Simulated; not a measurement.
# Y2Be2Pb: one candidate of a structure search, part 2 of 2

The task: take a trial cell of Y2Be2Pb to zero force and stress.

DFT PBE, scalar-relativistic, plane waves, PAW. Earlier steps stand in the parts before.

## Step 4: Final relaxation

The end of the coarse run is made exact in the group found at a tolerance of 0.06 Å and reduced to its primitive cell.

input.yaml

```yaml
crystal:
  lattice:
    - [0.0, 5.4267065112, 5.600286377]
    - [2.8886028201, 0.0, 5.600286377]
    - [2.8886028201, 5.4267065112, 0.0]
  atoms:
    - { symbol: "Y", position: [0.0, 0.0, 0.5] }
    - { symbol: "Y", position: [0.5, 0.5, 0.0] }
    - { symbol: Be, position: [0.75, 0.75, 0.75] }
    - { symbol: Be, position: [0.25, 0.25, 0.25] }
    - { symbol: Pb, position: [0.5, 0.5, 0.5] }
basis:
  ecutwfc: 420
kpoints:
  mp_grid: { grid: [8, 8, 8] }
hamiltonian:
  xc: pbe
scf:
  occupations: { method: gaussian, width: 0.1 }
output:
  forces: true
  stress: true
  eigenvalues: true
relax:
  adjacent_minimum: "off"
  f_tol: 0.01
  max_steps: 80
  cell: { stress_tol: 0.05 }
```

The run is started by

```console
$ dft run input.yaml --threads 1 --pin off --max-ram 2560MiB --backend cpu --events-out ev --progress --plain --runs-dir out
```

What it wrote:

```text
Warning: RAYON_NUM_THREADS=1 ignored (pool sized by the plan → 1); use --threads N
Engine: dft, x86_64-unknown-linux-gnu
Pseudopotentials: kind: paw
Pseudopotential: Y, paw, valence charge 11, recommended cutoff 420 eV (normal), Y.paw
Pseudopotential: Be, paw, valence charge 2, recommended cutoff 420 eV (normal), Be.paw
Pseudopotential: Pb, paw, valence charge 14, recommended cutoff 420 eV (normal), Pb.paw
Functional definition: PBE
  parameter kappa = 0.804
  parameter beta = 0.06672455060314922
  exchange = pbe_x(kappa = kappa, mu = beta*pi^2/3)
  correlation = pbe_c(beta = beta)
Crystal: 5 atoms, lattice volume = 175.576 Å³
Basis set: ecut = 420 eV, 3433 PW (Γ), exchange–correlation on 108×90×90 points (8 copies of the dense FFT grid, shifted against one another)
Bands: 25, of which v1, the nominal top of the filled ones, is band 20 counted from 1 (19 counted from 0)
Symmetry: 8 space group operations
Space group: Fmmm (ITA 69), of the structure as read, at distance tolerance 5.6e-5 Å
k-points: 95 of 512
Non-local potential: Y, projectors of the file, l = 0: 3, l = 1: 2, l = 2: 2, l = 3: 1
Non-local potential: Be, projectors of the file, l = 0: 2, l = 1: 2, l = 2: 1
Non-local potential: Pb, projectors of the file, l = 0: 2, l = 1: 2, l = 2: 2, l = 3: 2
PAW form: soft (Blöchl's): semilocal exchange-correlation on the pseudo side does not see the compensation charge
PAW one-centre angular grid: Y, 590 points (default); XC on 64 Gauss nodes
PAW one-centre angular grid: Be, 110 points (default); XC on 64 Gauss nodes
PAW one-centre angular grid: Pb, 590 points (default); XC on 64 Gauss nodes
Initial density: superposition of atomic densities (neutral atoms: chi_scale 0, normalization atom), corrected by the library's trained network
Initial wavefunctions: pseudopotential atomic-orbital guess
Functional: x = pbe(κ = 0.804, μ = 0.2195149727645171), c = pbe(β = 0.06672455060314922)
SCF iter   1: F=—  HF=-19782.808493 eV  |F-HF|=—  |Δ(HF+E_count)|=         —  Δρ=5.82e-3  dr2=1.55e-1  ethr=1.77e-3  ⟨swp⟩=7.3  Hψ=11720  notcnv=0
preconditioner: auto → LDOS  [metal: Δε(μ)=0.005 eV  Ē_g=3.520 eV  σ=0.100 eV  W_gap=0.03  n_scr=32 (ndim 8)  ℏωp=10.5 eV  f_vac=0.071  D(μ)=5.41/eV (n_scr^D=38)  β→1.0]
SCF iter   2: F=—  HF=-19782.790008 eV  |F-HF|=—  |Δ(HF+E_count)|=   1.85e-2  Δρ=1.86e-3  dr2=6.71e-3  ethr=3.88e-4  ⟨swp⟩=2.2  Hψ=4040  notcnv=0  defer=10
SCF iter   3: F=—  HF=-19782.791285 eV  |F-HF|=—  |Δ(HF+E_count)|=   1.28e-3  Δρ=6.73e-4  dr2=1.33e-3  ethr=1.68e-5  ⟨swp⟩=2.0  Hψ=4157  notcnv=0  defer=10
SCF iter   4: F=—  HF=-19782.791277 eV  |F-HF|=—  |Δ(HF+E_count)|=   8.15e-6  Δρ=2.14e-4  dr2=1.08e-4  ethr=3.34e-6  ⟨swp⟩=2.8  Hψ=4288  notcnv=0  defer=10
SCF iter   5: F=—  HF=-19782.791268 eV  |F-HF|=—  |Δ(HF+E_count)|=   9.05e-6  Δρ=5.50e-5  dr2=8.32e-6  ethr=2.71e-7  ⟨swp⟩=2.1  Hψ=4194  notcnv=0  defer=10
SCF iter   6: F=—  HF=-19782.791254 eV  |F-HF|=—  |Δ(HF+E_count)|=   1.43e-5  Δρ=1.92e-5  dr2=6.71e-7  ethr=2.08e-8  ⟨swp⟩=2.0  Hψ=3462  notcnv=0  defer=10
SCF iter   7: F=—  HF=-19782.791254 eV  |F-HF|=—  |Δ(HF+E_count)|=   4.94e-8  Δρ=7.23e-6  dr2=1.20e-7  ethr=2.50e-10  ⟨swp⟩=7.5  Hψ=10881  notcnv=0
SCF iter   8: F=-19782.791254 eV  HF=-19782.791254 eV  |F-HF|=1.38e-9  |Δ(HF+E_count)|=   1.83e-8  Δρ=1.64e-6  dr2=7.20e-9  ethr=2.50e-10  ⟨swp⟩=4.1  Hψ=7524  notcnv=0
SCF 1 converged in 8 iterations: F = -19782.791254 eV  dr2 = 7.20e-9
relax step   1: F+E_penalty+E_count = -19782.79125390 eV  Δ(F+E_penalty+E_count) = +0.000e0 eV  max|allowed force component| = 1.388e-17 eV/Å  Δτ_max = 0.0000 Å  P = +0.069 GPa  Ω = 175.576 Å³  (8 SCF iters, dr2 threshold 1.00e-7 eV, accepted)
Crystal: 5 atoms, lattice volume = 176.201 Å³
Basis set: ecut = 420 eV, 3461 PW (Γ), exchange–correlation on 108×90×90 points (8 copies of the dense FFT grid, shifted against one another)
Initial density: handed on by an earlier stage of this run
Initial wavefunctions: those handed on with the density
iter 1 solved again at ethr=5.70e-6 eV; its pass at ethr=3.10e-3 eV (dr2=2.28e-3 eV) is discarded
SCF iter   1: F=—  HF=-19782.793282 eV  |F-HF|=—  |Δ(HF+E_count)|=         —  Δρ=7.86e-4  dr2=2.30e-3  ethr=5.70e-6  ⟨swp⟩=2.0  Hψ=14745  notcnv=0
preconditioner: auto → LDOS  [metal: Δε(μ)=0.012 eV  Ē_g=3.467 eV  σ=0.100 eV  W_gap=0.07  n_scr=32 (ndim 8)  ℏωp=10.5 eV  f_vac=0.071  D(μ)=5.58/eV (n_scr^D=38)  β→1.0]
SCF iter   2: F=—  HF=-19782.792874 eV  |F-HF|=—  |Δ(HF+E_count)|=   4.09e-4  Δρ=3.50e-4  dr2=1.79e-4  ethr=5.70e-6  ⟨swp⟩=2.4  Hψ=4051  notcnv=0
SCF iter   3: F=—  HF=-19782.792877 eV  |F-HF|=—  |Δ(HF+E_count)|=   2.97e-6  Δρ=1.28e-4  dr2=6.37e-5  ethr=4.46e-7  ⟨swp⟩=2.0  Hψ=4279  notcnv=0
SCF iter   4: F=—  HF=-19782.792863 eV  |F-HF|=—  |Δ(HF+E_count)|=   1.34e-5  Δρ=6.03e-5  dr2=1.42e-5  ethr=1.59e-7  ⟨swp⟩=1.0  Hψ=2378  notcnv=0
SCF iter   5: F=—  HF=-19782.792861 eV  |F-HF|=—  |Δ(HF+E_count)|=   2.12e-6  Δρ=1.48e-5  dr2=7.36e-7  ethr=3.56e-8  ⟨swp⟩=2.3  Hψ=3409  notcnv=0
SCF iter   6: F=-19782.792861 eV  HF=-19782.792861 eV  |F-HF|=2.00e-9  |Δ(HF+E_count)|=   1.13e-7  Δρ=2.91e-6  dr2=1.64e-8  ethr=3.05e-10  ⟨swp⟩=6.4  Hψ=9679  notcnv=0
SCF 2 converged in 6 iterations: F = -19782.792861 eV  dr2 = 1.64e-8
relax step   2: F+E_penalty+E_count = -19782.79286092 eV  Δ(F+E_penalty+E_count) = -1.607e-3 eV  max|allowed force component| = 2.776e-17 eV/Å  Δτ_max = 0.0000 Å  P = -0.062 GPa  Ω = 176.201 Å³  energy of the carried Pulay correction = -3.097e-5 eV  (6 SCF iters, dr2 threshold 1.22e-7 eV, accepted)
Crystal: 5 atoms, lattice volume = 175.484 Å³
Basis set: ecut = 420 eV, 3457 PW (Γ), exchange–correlation on 108×90×90 points (8 copies of the dense FFT grid, shifted against one another)
iter 1 solved again at ethr=8.61e-6 eV; its pass at ethr=3.10e-3 eV (dr2=3.44e-3 eV) is discarded
SCF iter   1: F=—  HF=-19782.794214 eV  |F-HF|=—  |Δ(HF+E_count)|=         —  Δρ=8.23e-4  dr2=4.24e-3  ethr=8.61e-6  ⟨swp⟩=2.0  Hψ=13218  notcnv=0
preconditioner: auto → LDOS  [metal: Δε(μ)=0.002 eV  Ē_g=3.477 eV  σ=0.100 eV  W_gap=0.01  n_scr=32 (ndim 8)  ℏωp=10.5 eV  f_vac=0.071  D(μ)=5.50/eV (n_scr^D=38)  β→1.0]
SCF iter   2: F=—  HF=-19782.793491 eV  |F-HF|=—  |Δ(HF+E_count)|=   7.23e-4  Δρ=3.54e-4  dr2=2.47e-4  ethr=8.61e-6  ⟨swp⟩=2.0  Hψ=3042  notcnv=0
SCF iter   3: F=—  HF=-19782.793470 eV  |F-HF|=—  |Δ(HF+E_count)|=   2.11e-5  Δρ=1.45e-4  dr2=7.38e-5  ethr=6.18e-7  ⟨swp⟩=2.0  Hψ=4318  notcnv=0
SCF iter   4: F=—  HF=-19782.793464 eV  |F-HF|=—  |Δ(HF+E_count)|=   5.48e-6  Δρ=5.72e-5  dr2=1.28e-5  ethr=1.84e-7  ⟨swp⟩=1.7  Hψ=3089  notcnv=0
SCF iter   5: F=—  HF=-19782.793451 eV  |F-HF|=—  |Δ(HF+E_count)|=   1.33e-5  Δρ=1.63e-5  dr2=6.39e-7  ethr=3.19e-8  ⟨swp⟩=3.0  Hψ=3771  notcnv=0
SCF iter   6: F=-19782.793451 eV  HF=-19782.793451 eV  |F-HF|=8.40e-10  |Δ(HF+E_count)|=   8.64e-8  Δρ=3.93e-6  dr2=2.90e-8  ethr=1.49e-10  ⟨swp⟩=4.7  Hψ=11845  notcnv=0
SCF 3 converged in 6 iterations: F = -19782.793451 eV  dr2 = 2.90e-8
relax step   3: F+E_penalty+E_count = -19782.79345099 eV  Δ(F+E_penalty+E_count) = -5.901e-4 eV  max|allowed force component| = 4.163e-17 eV/Å  Δτ_max = 0.0000 Å  P = -0.018 GPa  Ω = 175.484 Å³  energy of the carried Pulay correction = +6.555e-6 eV  (6 SCF iters, dr2 threshold 5.95e-8 eV, accepted)
Initial wavefunctions: pseudopotential atomic-orbital guess (no wavefunctions were taken with the density)
iter 1 solved again at ethr=6.57e-7 eV; its pass at ethr=3.10e-3 eV (dr2=2.63e-4 eV) is discarded
SCF iter   1: F=—  HF=-19782.793456 eV  |F-HF|=—  |Δ(HF+E_count)|=         —  Δρ=8.62e-6  dr2=3.93e-8  ethr=6.57e-7  ⟨swp⟩=3.1  Hψ=18665  notcnv=0
eigensolver tolerance schedule: the retry pair's looser diagonalisation over-reported the residual by 6680.85 of it (diagonalisation noise at an unbounded share of the residual, at the tolerance the schedule requests for it); recorded, not acted on — ethr = c·dr2/N_el stays at c = 1.0e-1
preconditioner: auto → LDOS  [metal: Δε(μ)=0.003 eV  Ē_g=3.485 eV  σ=0.100 eV  W_gap=0.02  n_scr=32 (ndim 8)  ℏωp=10.5 eV  f_vac=0.071  D(μ)=5.47/eV (n_scr^D=38)  β→1.0]
SCF iter   2: F=—  HF=-19782.793449 eV  |F-HF|=—  |Δ(HF+E_count)|=   7.44e-6  Δρ=1.88e-6  dr2=7.53e-9  ethr=9.83e-11  ⟨swp⟩=3.0  Hψ=5061  notcnv=0
SCF iter   3: F=—  HF=-19782.793449 eV  |F-HF|=—  |Δ(HF+E_count)|=  4.84e-10  Δρ=8.88e-7  dr2=1.61e-9  ethr=1.88e-11  ⟨swp⟩=2.0  Hψ=3499  notcnv=0
SCF iter   4: F=—  HF=-19782.793449 eV  |F-HF|=—  |Δ(HF+E_count)|=   5.58e-9  Δρ=4.72e-7  dr2=2.90e-10  ethr=4.02e-12  ⟨swp⟩=2.0  Hψ=3191  notcnv=0
SCF iter   5: F=-19782.793449 eV  HF=-19782.793449 eV  |F-HF|=4.11e-10  |Δ(HF+E_count)|=   5.34e-9  Δρ=1.31e-7  dr2=2.52e-11  ethr=1.00e-12  ⟨swp⟩=4.1  Hψ=10088  notcnv=0
SCF 4 converged in 5 iterations: F = -19782.793449 eV  dr2 = 2.52e-11
relax step   4: F+E_penalty+E_count = -19782.79344876 eV  Δ(F+E_penalty+E_count) = +2.236e-6 eV  max|allowed force component| = 4.163e-17 eV/Å  Δτ_max = 0.0000 Å  P = -0.018 GPa  Ω = 175.484 Å³  stress off target by 4.00e-2 GPa  SCF on the basis re-selected at this cell (its energy is not comparable with the rows above)  (5 SCF iters)
basis re-selected at this cell: Δ(F+E_penalty+E_count) = +2.236e-6 eV, ΔP = -0.000 GPa vs the last step (what re-selecting the basis moved, of the pressure what is left beyond the Pulay correction that the steps carried, after the strain that the cell walked since its last selection, with what the two solves' SCF thresholds leave and, on support functions, any second-order correction that the steps lacked; it is no measure of the basis error at this ecutwfc). This SCF's stress stands 4.00e-2 GPa from its target on what of the cell is left free (relax.cell.stress_tol is 5.00e-2 GPa) and its largest allowed force component is 4.16e-17 eV/Å (relax.f_tol is 1.00e-2 eV/Å): within both
SCF converged after 5 iterations
Free energy (F): -19782.793449 eV
Harris-Foulkes:  -19782.793449 eV  (|F-HF|=4.11e-10)
Internal energy: -19782.766094 eV  (E = F + TS)
E sigma→0 (E₀):  -19782.779771 eV
Entropy (-TS):   -0.027355 eV (-5.471 meV/atom)
Fermi energy:    4.470667 eV
--- Per-component energies (eV) ---
  E_band       = -458.698474
  E_kinetic    = 932.280956
  E_local      = -3721.402365  (includes V_loc(G=0)·N_el)
  E_nonlocal   = 461.316245
  E_hartree    = 1440.097934
  E_xc         = -599.035011
  E_vxc        = -562.132933  (∫ρ·V_xc dr)
  E_paw        = -16178.199955  (= ΣΔE_a)
  E_vpaw       = -448.956120  (= ΣTr[D̂ρ^β])
  E_aug_tail   = 0.000053  (compensation charges beyond the density's cutoff)
  E_ewald      = -2117.823953
  E_smearing   = -0.027355  (= −TS)
  E_closure    = 0.000000  (closes the sum)
  Σ components = -19782.793449   (vs F -19782.793449, Δ=0.00e0)
--- Forces (eV/Å), atoms counted from 1 ---
  atom   1  Y      0.00000000     0.00000000     0.00000000
  atom   2  Y     -0.00000000     0.00000000     0.00000000
  atom   3  Be     0.00000000    -0.00000000    -0.00000000
  atom   4  Be     0.00000000     0.00000000     0.00000000
  atom   5  Pb     0.00000000     0.00000000     0.00000000
  max |Σ_I F_I| component: 5.05e-29 eV/Å
--- Stress (GPa, compression-positive) ---
       -0.013780       0.000000       0.000000
        0.000000       0.001228       0.000000
        0.000000       0.000000      -0.040034
  P = ⅓ Tr σ = -0.0175 GPa (-0.175 kbar)
--- Band table (eV; the first three rows and the last of 95) ---
  k-point 0: bands = ["-38.1186", "-37.8444", "-19.1475", "-18.1835", "-18.0963", "-17.9237", "-17.8321", "-17.1998", "-11.9262", "-11.9173", "-11.8922", "-11.8704", "-11.8522", "-3.7816", "0.4753", "2.9713", "3.6176", "4.0564", "4.1600", "4.3014", "5.1353", "5.2733", "5.2827", "5.9568", "6.3020"]
  k-point 1: bands = ["-38.1085", "-37.8552", "-19.0823", "-18.1748", "-18.0867", "-17.9364", "-17.8426", "-17.2837", "-11.9235", "-11.9130", "-11.8921", "-11.8681", "-11.8517", "-3.7327", "0.5365", "2.8744", "3.7280", "3.9443", "4.0733", "4.3174", "4.8584", "5.2954", "5.5478", "5.7955", "6.0138"]
  k-point 2: bands = ["-38.0796", "-37.8858", "-18.8939", "-18.1491", "-18.0590", "-17.9727", "-17.8723", "-17.5158", "-11.9216", "-11.9003", "-11.8919", "-11.8607", "-11.8506", "-3.6086", "0.7165", "2.5439", "3.4939", "3.8140", "4.0520", "4.4792", "4.7320", "5.3030", "5.5468", "5.7889", "5.9860"]
  k-point 94: bands = ["-38.1186", "-37.8444", "-19.1478", "-18.1833", "-18.0970", "-17.9239", "-17.8327", "-17.1998", "-11.9262", "-11.9171", "-11.8920", "-11.8704", "-11.8523", "-3.7257", "0.9421", "2.6514", "3.8751", "3.9525", "3.9706", "4.3156", "4.3238", "4.5103", "5.0101", "5.1485", "5.7087"]
--- Relaxed structure (3 steps of the walk, 3 accepted, 1 SCFs on fresh bases) ---
  F+E_penalty+E_count = -19782.79344876 eV   max|allowed force component| = 4.163e-17 eV/Å   (the final SCF, on the basis selected at the relaxed cell)
  cell:  # Å, volume = 175.4842 Å³
    - [-7.379169514931221e-33, 5.454759347002273, 5.622394058349042]
    - [2.860955658568536, 2.2304259593584383e-34, 5.622394058349042]
    - [2.860955658568536, 5.454759347002273, -5.5154517300764576e-33]
  atoms:
    - { symbol: Y, position: [-5.551115123125783e-17, 5.551115123125783e-17, 0.5] }
    - { symbol: Y, position: [0.49999999999999994, 0.5, 0.0] }
    - { symbol: Be, position: [0.7500000000000002, 0.75, 0.7499999999999999] }
    - { symbol: Be, position: [0.24999999999999994, 0.25000000000000006, 0.25] }
    - { symbol: Pb, position: [0.4999999999999999, 0.5000000000000001, 0.5] }
```

It took 46 s on 1 thread of Intel Xeon 6975P-C (Granite Rapids), shared host; peak memory 0.77 GiB.

Relaxation path:

```
step  E - E(step 1) (eV/cell)  largest force component (eV/Å)  pressure (GPa)  volume (Å³)
   1                   0.0000                          0.0000            0.07       175.58
   2                  -0.0016                          0.0000           -0.06       176.20
   3                  -0.0022                          0.0000           -0.02       175.48
   4                  -0.0022                          0.0000           -0.02       175.48
```

Step 1 is the start. Step 4 repeats the geometry before it on a plane-wave basis chosen anew for that cell, so its energy need not be comparable with the rows above.

Lengths and angles in the start's conventional setting:

|  | before | after | change |
| --- | --- | --- | --- |
| a (Å) | 5.777 | 5.722 | -1.0 % |
| b (Å) | 10.853 | 10.910 | +0.5 % |
| c (Å) | 11.201 | 11.245 | +0.4 % |
| volume (Å³/atom) | 35.12 | 35.10 | -0.1 % |
| shortest distance (Å) | 2.800 | 2.811 | +0.4 % |
| space group (0.01 Å) | Fmmm | Fmmm | same |

The run keeps the 8 symmetry operations of the start, so it could not have lowered the symmetry.

## Step 5: Results

What follows sums up all 2 parts. Changes of volume or cell count from the first structure of part 1.

```
                              quantity                                                                        value
symmetry at the end (tolerance 0.05 Å)                                                    space group Fmmm (No. 69)
                     conventional cell  a = 5.722 Å, b = 10.910 Å, c = 11.245 Å, α = 90.00°, β = 90.00°, γ = 90.00°
                                volume                                                                35.10 Å³/atom
              energy over the elements                                                                +1.30 eV/atom
                       gap on the mesh                                                                 none (metal)
```

The space group Fmmm (No. 69) is kept, and the volume per atom grows by 56.8 % from the first guess. The formation energy is positive, so the separate elements lie lower. No finished test with a distortion of lower symmetry is shown, so the end may be a saddle point. The runs treat Pb without spin-orbit coupling.
